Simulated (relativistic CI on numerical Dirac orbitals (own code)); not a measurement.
# Db³⁺: one ion under different settings

Aim: see what numerical and physical settings do to the SCF, the total energy and the lowest levels of Db³⁺.

The numbers are computed with relativistic CI on numerical Dirac orbitals (own code) version 3 (Dirac-Coulomb-Breit CI, KLI orbitals optimised for each configuration, model QED (radiative potential, 1s self-energy scaled to tabulated hydrogen-like ionisation energies), numerical settings as typed), except any that are marked as measured or tabulated.

**1. The atom as given**

```
ion            : Db³⁺ (Db IV)
nuclear charge : 105
electrons      : 102
isotope        : A = 268
```

**2. The usual input**

Settings of the run:

```ini
atom Db  Z=105  charge=3  electrons=102
nucleus A=268  rms_radius_fm=5.9599
hamiltonian dirac-coulomb  breit=on  qed=on  c_scale=1
orbitals kli  potential=per-configuration
slater_scale 1
correlation none
mixing on
grid step=0.0125 r_max=64.9
scf mixing=0.4 start=green max_iterations=150 tolerance=2e-08 node_fill=0.05
configurations
  [Rn] 5f14 6d2
end
```

Started as:

```bash
$ python run_levels.py task.json out
```

One command runs all members of the session, one after another, from task.json.

Main fields of the result record, rounded:

```text
{
  "status": "converged",
  "levels [i, E_cm, J2, conf, term, w_term, w_jj]": [
    [0, 0, 4, "6d2", "3F", 0.8909, 0.9231],
    [1, 7478.4812, 6, "6d2", "3F", 1, 1],
    [2, 13243.322, 0, "6d2", "3P", 0.9218, 0.8474],
    [3, 13529.52, 8, "6d2", "3F", 0.8587, 0.5635],
    [4, 15463.304, 4, "6d2", "1D", 0.4801, 0.912],
    [5, 17405.988, 2, "6d2", "3P", 1, 1],
    [6, 24186.756, 8, "6d2", "1G", 0.8587, 0.5635],
    [7, 25701.318, 4, "6d2", "3P", 0.5584, 0.9793],
    [8, 45483.525, 0, "6d2", "1S", 0.9218, 0.8474]
  ],
  "total_energy [Ha]": -39590.355501,
  "n_levels_all": 9,
  "overlap": 2.6758e-11,
  "scf_iterations": [13],
  "orbital_energies [Ha]": {"1s": -5914.33, "2s": -1165.79, "2p1/2": -1131.69, "2p3/2": -854.163, "3s": -307.138, "3p1/2": -290.941, "3p3/2": -224.872, "3d3/2": -199.584, "3d5/2": -187.426, "4s": -85.1439, "4p1/2": -77.4348, "4p3/2": -59.0892, "4d3/2": -47.0477, "4d5/2": -43.892, "4f5/2": -28.0565, "4f7/2": -27.1564, "5s": -21.1954, "5p1/2": -17.9071, "5p3/2": -13.006, "5d3/2": -8.21551, "5d5/2": -7.50355, "5f5/2": -2.09839, "5f7/2": -1.97767, "6s": -4.23098, "6p1/2": -3.1797, "6p3/2": -2.33273, "6d3/2": -1.21024, "6d5/2": -1.14948},
  "configurations [conf, odd, states, E_av_Ha, breit_Ha, qed_Ha]": [
    ["6d2", 0, 45, -39696.45842, 61.73, 44.44]
  ],
  "scf_steps of the first configuration [iteration, E_Ha, residual, outer_eigenvalue_Ha]": [
    [1, -39609.604, 3.7, -2.902],
    [2, -39689.05068, 1.41, -1.539],
    [3, -39695.42929, 0.473, -1.214],
    [4, -39696.26743, 0.257, -1.206],
    [5, -39696.45472, 0.0607, -1.16],
    [6, -39696.45014, 0.0255, -1.144],
    [7, -39696.45718, 0.00482, -1.148],
    [8, -39696.45877, 0.0017, -1.15],
    [9, -39696.45847, 0.00026, -1.15],
    [10, -39696.45842, 3.01e-06, -1.149],
    [11, -39696.45842, 1.01e-06, -1.149],
    [12, -39696.45842, 4.38e-08, -1.149],
    [13, -39696.45842, 2.34e-09, -1.149]
  ]
}
```

Run time: 0.14 s. Hardware: 1 thread, shared host.

**3. Nuclear radius 7.7479**

Changes to the settings of step 2:

```diff
@@ -1,3 +1,3 @@
 atom Db  Z=105  charge=3  electrons=102
-nucleus A=268  rms_radius_fm=5.9599
+nucleus A=268  rms_radius_fm=7.7479
 hamiltonian dirac-coulomb  breit=on  qed=on  c_scale=1
```

Result record:

```text
{
  "status": "converged",
  "levels [i, E_cm, J2, conf, term, w_term]": [
    [0, 0, 4, "6d2", "3F", 0.8908],
    [1, 7489.53, 6, "6d2", "3F", 1],
    [2, 13247.518, 0, "6d2", "3P", 0.9217],
    [3, 13546.172, 8, "6d2", "3F", 0.8583],
    [4, 15474.742, 4, "6d2", "1D", 0.4799],
    [5, 17418.327, 2, "6d2", "3P", 1],
    [6, 24206.216, 8, "6d2", "1G", 0.8583],
    [7, 25725.503, 4, "6d2", "3P", 0.5583],
    "... 1 more rows left out ..."
  ],
  "total_energy [Ha]": -39562.46265,
  "n_levels_all": 9,
  "overlap": 2.67975e-11,
  "scf_iterations": [13],
  "orbital_energies [Ha]": {"1s": -5903.8, "2s": -1163.74, "2p1/2": -1131.43, "2p3/2": -854.226, "3s": -306.641, "3p1/2": -290.871, "3p3/2": -224.892, "3d3/2": -199.603, "3d5/2": -187.443, "4s": -85.0029, "4p1/2": -77.4157, "4p3/2": -59.0959, "4d3/2": -47.0537, "4d5/2": -43.8974, "4f5/2": -28.061, "4f7/2": -27.1608, "5s": -21.1555, "5p1/2": -17.9021, "5p3/2": -13.0079, "5d3/2": -8.21702, "5d5/2": -7.5049, "5f5/2": -2.09912, "5f7/2": -1.97835, "6s": -4.22246, "6p1/2": -3.17881, "6p3/2": -2.33309, "6d3/2": -1.21041, "6d5/2": -1.14963},
  "configurations [conf, odd, states, E_av_Ha, breit_Ha, qed_Ha]": [
    ["6d2", 0, 45, -39667.95274, 61.6, 43.96]
  ],
  "scf_steps of the first configuration [iteration, E_Ha, residual, outer_eigenvalue_Ha]": [
    [1, -39581.22663, 3.7, -2.902],
    [2, -39660.56364, 1.4, -1.539],
    [3, -39666.92696, 0.472, -1.214],
    [4, -39667.7623, 0.256, -1.206],
    [5, -39667.9491, 0.0605, -1.16],
    [6, -39667.94448, 0.0255, -1.144],
    [7, -39667.95151, 0.00483, -1.148],
    [8, -39667.95309, 0.0017, -1.15],
    [9, -39667.9528, 0.00026, -1.15],
    [10, -39667.95274, 2.99e-06, -1.15],
    [11, -39667.95274, 1.01e-06, -1.15],
    [12, -39667.95274, 4.34e-08, -1.15],
    [13, -39667.95274, 2.33e-09, -1.15]
  ]
}
```

Wall time 0.14 s (1 thread, shared host).

The changed nuclear radius is not that of the isotope named.

**4. Tolerance 0.0001, speed-of-light factor 10, Breit term off**

Settings of the run:

```ini
atom Db  Z=105  charge=3  electrons=102
nucleus A=268  rms_radius_fm=5.9599
hamiltonian dirac-coulomb  breit=off  qed=on  c_scale=10
orbitals kli  potential=per-configuration
slater_scale 1
correlation none
mixing on
grid step=0.0125 r_max=64.9
scf mixing=0.4 start=green max_iterations=150 tolerance=0.0001 node_fill=0.05
configurations
  [Rn] 5f14 6d2
end
```

Result record:

```text
{
  "status": "converged",
  "levels [i, E_cm, J2, conf, term, w_term]": [
    [0, 0, 4, "6d2", "3F", 0.9999],
    [1, 75.024778, 6, "6d2", "3F", 1],
    [2, 174.05347, 8, "6d2", "3F", 1],
    [3, 9167.9925, 4, "6d2", "1D", 0.9963],
    [4, 10265.007, 0, "6d2", "3P", 1],
    [5, 10289.879, 2, "6d2", "3P", 1],
    [6, 10342.814, 4, "6d2", "3P", 0.9964],
    [7, 13938.504, 8, "6d2", "1G", 1],
    "... 1 more rows left out ..."
  ],
  "total_energy [Ha]": -35138.930714,
  "n_levels_all": 9,
  "overlap": 5.20346e-11,
  "scf_iterations": [9],
  "orbital_energies [Ha]": {"1s": -4862.76, "2s": -867.557, "2p1/2": -843.097, "2p3/2": -841.343, "3s": -229.105, "3p1/2": -216.784, "3p3/2": -216.376, "3d3/2": -193.346, "3d5/2": -193.23, "4s": -62.7577, "4p1/2": -56.8056, "4p3/2": -56.693, "4d3/2": -45.5352, "4d5/2": -45.5054, "4f5/2": -29.8641, "4f7/2": -29.8546, "5s": -15.0035, "5p1/2": -12.502, "5p3/2": -12.4725, "5d3/2": -7.98636, "5d5/2": -7.97961, "5f5/2": -2.48426, "5f7/2": -2.48287, "6s": -3.04098, "6p1/2": -2.30953, "6p3/2": -2.30484, "6d3/2": -1.23585, "6d5/2": -1.23523},
  "configurations [conf, odd, states, E_av_Ha, breit_Ha, qed_Ha]": [
    ["6d2", 0, 45, -35154.1484, 0, 15.25]
  ],
  "scf_steps of the first configuration [iteration, E_Ha, residual, outer_eigenvalue_Ha]": [
    [1, -35121.38171, 2.53, -2.734],
    [2, -35152.20659, 0.665, -1.62],
    [3, -35153.96499, 0.172, -1.292],
    [4, -35154.13194, 0.11, -1.273],
    [5, -35154.1469, 0.00833, -1.23],
    [6, -35154.14723, 0.00419, -1.235],
    [7, -35154.14827, 0.000348, -1.235],
    [8, -35154.14841, 0.000101, -1.235],
    [9, -35154.1484, 7.97e-06, -1.235]
  ]
}
```

It took 0.1 s on 1 thread, shared host.

With a scaled speed of light this is not the real ion; the QED potentials keep the true α and change only through the orbitals.

**5. End of the grid 32.45, Slater scale 1.2**

Settings of the run:

```ini
atom Db  Z=105  charge=3  electrons=102
nucleus A=268  rms_radius_fm=5.9599
hamiltonian dirac-coulomb  breit=on  qed=on  c_scale=1
orbitals kli  potential=per-configuration
slater_scale 1.2
correlation none
mixing on
grid step=0.0125 r_max=32.45
scf mixing=0.4 start=green max_iterations=150 tolerance=2e-08 node_fill=0.05
configurations
  [Rn] 5f14 6d2
end
```

Result record:

```text
{
  "status": "converged",
  "levels [i, E_cm, J2, conf, term, w_term]": [
    [0, 0, 4, "6d2", "3F", 0.9087],
    [1, 7340.5535, 6, "6d2", "3F", 1],
    [2, 13727.867, 8, "6d2", "3F", 0.9053],
    [3, 15454.159, 0, "6d2", "3P", 0.9402],
    [4, 17042.13, 4, "6d2", "1D", 0.5086],
    [5, 19252.651, 2, "6d2", "3P", 1],
    [6, 26414.848, 8, "6d2", "1G", 0.9053],
    [7, 27405.114, 4, "6d2", "3P", 0.5748],
    "... 1 more rows left out ..."
  ],
  "total_energy [Ha]": -39590.36069,
  "n_levels_all": 9,
  "overlap": 2.67578e-11,
  "scf_iterations": [13],
  "orbital_energies [Ha]": {"1s": -5914.33, "2s": -1165.79, "2p1/2": -1131.69, "2p3/2": -854.163, "3s": -307.138, "3p1/2": -290.941, "3p3/2": -224.872, "3d3/2": -199.584, "3d5/2": -187.426, "4s": -85.1439, "4p1/2": -77.4348, "4p3/2": -59.0892, "4d3/2": -47.0477, "4d5/2": -43.892, "4f5/2": -28.0565, "4f7/2": -27.1564, "5s": -21.1954, "5p1/2": -17.9071, "5p3/2": -13.006, "5d3/2": -8.21551, "5d5/2": -7.50355, "5f5/2": -2.09839, "5f7/2": -1.97767, "6s": -4.23098, "6p1/2": -3.1797, "6p3/2": -2.33273, "6d3/2": -1.21024, "6d5/2": -1.14948},
  "configurations [conf, odd, states, E_av_Ha, breit_Ha, qed_Ha]": [
    ["6d2", 0, 45, -39696.45842, 61.73, 44.44]
  ],
  "scf_steps of the first configuration [iteration, E_Ha, residual, outer_eigenvalue_Ha]": [
    [1, -39609.604, 3.7, -2.902],
    [2, -39689.05068, 1.41, -1.539],
    [3, -39695.42929, 0.473, -1.214],
    [4, -39696.26743, 0.257, -1.206],
    [5, -39696.45472, 0.0607, -1.16],
    [6, -39696.45014, 0.0255, -1.144],
    [7, -39696.45718, 0.00483, -1.148],
    [8, -39696.45877, 0.0017, -1.15],
    [9, -39696.45847, 0.00026, -1.15],
    [10, -39696.45842, 2.97e-06, -1.149],
    [11, -39696.45842, 1.01e-06, -1.149],
    [12, -39696.45842, 4.38e-08, -1.149],
    [13, -39696.45842, 2.34e-09, -1.149]
  ]
}
```

Run time: 0.14 s. Hardware: 1 thread, shared host.

**6. Start potential thomas-fermi, iteration limit 20, node fill 0**

Settings of the run:

```ini
atom Db  Z=105  charge=3  electrons=102
nucleus A=268  rms_radius_fm=5.9599
hamiltonian dirac-coulomb  breit=on  qed=on  c_scale=1
orbitals kli  potential=per-configuration
slater_scale 1
correlation none
mixing on
grid step=0.0125 r_max=64.9
scf mixing=0.4 start=thomas-fermi max_iterations=20 tolerance=2e-08 node_fill=0
configurations
  [Rn] 5f14 6d2
end
```

Result record:

```text
{
  "status": "converged",
  "levels [i, E_cm, J2, conf, term, w_term]": [
    [0, 0, 4, "6d2", "3F", 0.8931],
    [1, 7325.1444, 6, "6d2", "3F", 1],
    [2, 13238.141, 0, "6d2", "3P", 0.9241],
    [3, 13309.362, 8, "6d2", "3F", 0.8648],
    [4, 15344.948, 4, "6d2", "1D", 0.4833],
    [5, 17280.568, 2, "6d2", "3P", 1],
    [6, 23975.415, 8, "6d2", "1G", 0.8648],
    [7, 25413.963, 4, "6d2", "3P", 0.5601],
    "... 1 more rows left out ..."
  ],
  "total_energy [Ha]": -39590.329397,
  "n_levels_all": 9,
  "overlap": 2.72822e-11,
  "scf_iterations": [11],
  "orbital_energies [Ha]": {"1s": -5915.18, "2s": -1166.29, "2p1/2": -1132.23, "2p3/2": -854.631, "3s": -307.377, "3p1/2": -291.197, "3p3/2": -225.095, "3d3/2": -199.829, "3d5/2": -187.659, "4s": -85.2518, "4p1/2": -77.5489, "4p3/2": -59.1883, "4d3/2": -47.1508, "4d5/2": -43.9902, "4f5/2": -28.1542, "4f7/2": -27.2518, "5s": -21.2311, "5p1/2": -17.9432, "5p3/2": -13.0301, "5d3/2": -8.2386, "5d5/2": -7.52474, "5f5/2": -2.11399, "5f7/2": -1.99262, "6s": -4.24419, "6p1/2": -3.19172, "6p3/2": -2.34106, "6d3/2": -1.2157, "6d5/2": -1.15444},
  "configurations [conf, odd, states, E_av_Ha, breit_Ha, qed_Ha]": [
    ["6d2", 0, 45, -39696.46214, 61.76, 44.45]
  ],
  "scf_steps of the first configuration [iteration, E_Ha, residual, outer_eigenvalue_Ha]": [
    [1, -39691.05545, 1.1, -0.855],
    [2, -39695.21135, 0.59, -1.016],
    [3, -39696.38052, 0.136, -1.133],
    [4, -39696.45338, 0.0352, -1.159],
    [5, -39696.4619, 0.00747, -1.157],
    [6, -39696.46183, 0.00117, -1.154],
    [7, -39696.46215, 0.000265, -1.155],
    [8, -39696.46214, 6.58e-06, -1.154],
    [9, -39696.46214, 5.36e-06, -1.154],
    [10, -39696.46214, 2.34e-07, -1.154],
    [11, -39696.46214, 4.98e-09, -1.154]
  ]
}
```

Wall time 0.12 s (1 thread, shared host).

**7. Node fill 50**

Changes to the settings of step 6:

```diff
@@ -8,3 +8,3 @@
 grid step=0.0125 r_max=64.9
-scf mixing=0.4 start=thomas-fermi max_iterations=20 tolerance=2e-08 node_fill=0
+scf mixing=0.4 start=green max_iterations=84 tolerance=2e-08 node_fill=50
 configurations
```

Result record:

```text
{
  "status": "converged",
  "levels [i, E_cm, J2, conf, term, w_term]": [
    [0, 0, 4, "6d2", "3F", 0.837],
    [1, 11624.86, 6, "6d2", "3F", 1],
    [2, 12673.228, 0, "6d2", "3P", 0.8556],
    [3, 18456.775, 4, "6d2", "3P", 0.4625],
    [4, 18656.881, 8, "6d2", "3F", 0.654],
    [5, 20444.953, 2, "6d2", "3P", 1],
    [6, 30064.293, 8, "6d2", "1G", 0.654],
    [7, 33012.969, 4, "6d2", "3P", 0.5242],
    "... 1 more rows left out ..."
  ],
  "total_energy [Ha]": -39588.477573,
  "n_levels_all": 9,
  "overlap": 2.5173e-11,
  "scf_iterations": [13],
  "orbital_energies [Ha]": {"1s": -5891.13, "2s": -1154.89, "2p1/2": -1119.04, "2p3/2": -844.316, "3s": -302.107, "3p1/2": -285.596, "3p3/2": -220.469, "3d3/2": -195.016, "3d5/2": -183.117, "4s": -82.6561, "4p1/2": -74.9357, "4p3/2": -56.9867, "4d3/2": -45.0065, "4d5/2": -41.9585, "4f5/2": -26.22, "4f7/2": -25.3632, "5s": -20.2454, "5p1/2": -16.9861, "5p3/2": -12.1862, "5d3/2": -7.49668, "5d5/2": -6.81561, "5f5/2": -1.60457, "5f7/2": -1.49783, "6s": -3.83678, "6p1/2": -2.81488, "6p3/2": -2.01811, "6d3/2": -1.00459, "6d5/2": -0.958939},
  "configurations [conf, odd, states, E_av_Ha, breit_Ha, qed_Ha]": [
    ["6d2", 0, 45, -39693.71654, 61.08, 44.25]
  ],
  "scf_steps of the first configuration [iteration, E_Ha, residual, outer_eigenvalue_Ha]": [
    [1, -39609.604, 4.35, -2.902],
    [2, -39692.76974, 1.59, -1.389],
    [3, -39692.58732, 0.562, -1.061],
    [4, -39695.17414, 0.368, -1.027],
    [5, -39694.02017, 0.0942, -0.9713],
    [6, -39693.54864, 0.0429, -0.9527],
    [7, -39693.68567, 0.00808, -0.9579],
    [8, -39693.72951, 0.00346, -0.9596],
    [9, -39693.718, 0.000406, -0.959],
    [10, -39693.71659, 9.24e-06, -0.9589],
    [11, -39693.71654, 3.95e-07, -0.9589],
    [12, -39693.71655, 9.41e-07, -0.9589],
    [13, -39693.71654, 1.64e-08, -0.9589]
  ]
}
```

Run time: 0.14 s. Hardware: 1 thread, shared host.

This setting is unsound; the numbers are not properties of the ion.

**8. Comparison**

| setting | total energy less usual (Ha) | largest shift of a level among the lowest eight of both runs, same label and place (cm⁻¹) | SCF iterations | time | lowest level | kind of change |
| --- | --- | --- | --- | --- | --- | --- |
| usual | 0 | 0 | 13 | 0.14 s | 6d2 3F2 | - |
| nuclear radius 7.7479 | 27.9 | 24.2 | 13 | 0.14 s | 6d2 3F2 | unphysical constant |
| tolerance 0.0001, speed-of-light factor 10, Breit term off | 4.45e+03 | 15400 | 9 | 0.1 s | 6d2 3F2 | unphysical constant |
| end of the grid 32.45, Slater scale 1.2 | -0.00519 | 2230 | 13 | 0.14 s | 6d2 3F2 | model term |
| start potential thomas-fermi, iteration limit 20, node fill 0 | 0.0261 | 287 | 11 | 0.12 s | 6d2 3F2 | numerical |
| node fill 50 | 1.88 | 7310 | 13 | 0.14 s | 6d2 3F2 | unsound |

**9. Summary of results**

| quantity | value |
| --- | --- |
| lowest level, usual settings | 6d2 3F2 |
| total energy | -39590.3555 Ha |
| first excitation | 7478.5 cm⁻¹ |

In words: Among the runs whose levels can be followed, they move most under «tolerance 0.0001, speed-of-light factor 10, Breit term off» (unphysical constant), by up to 15400 cm⁻¹. Only the listed configurations are in the model. Near neutrality, missing correlation can shift configurations against each other by thousands of cm⁻¹.
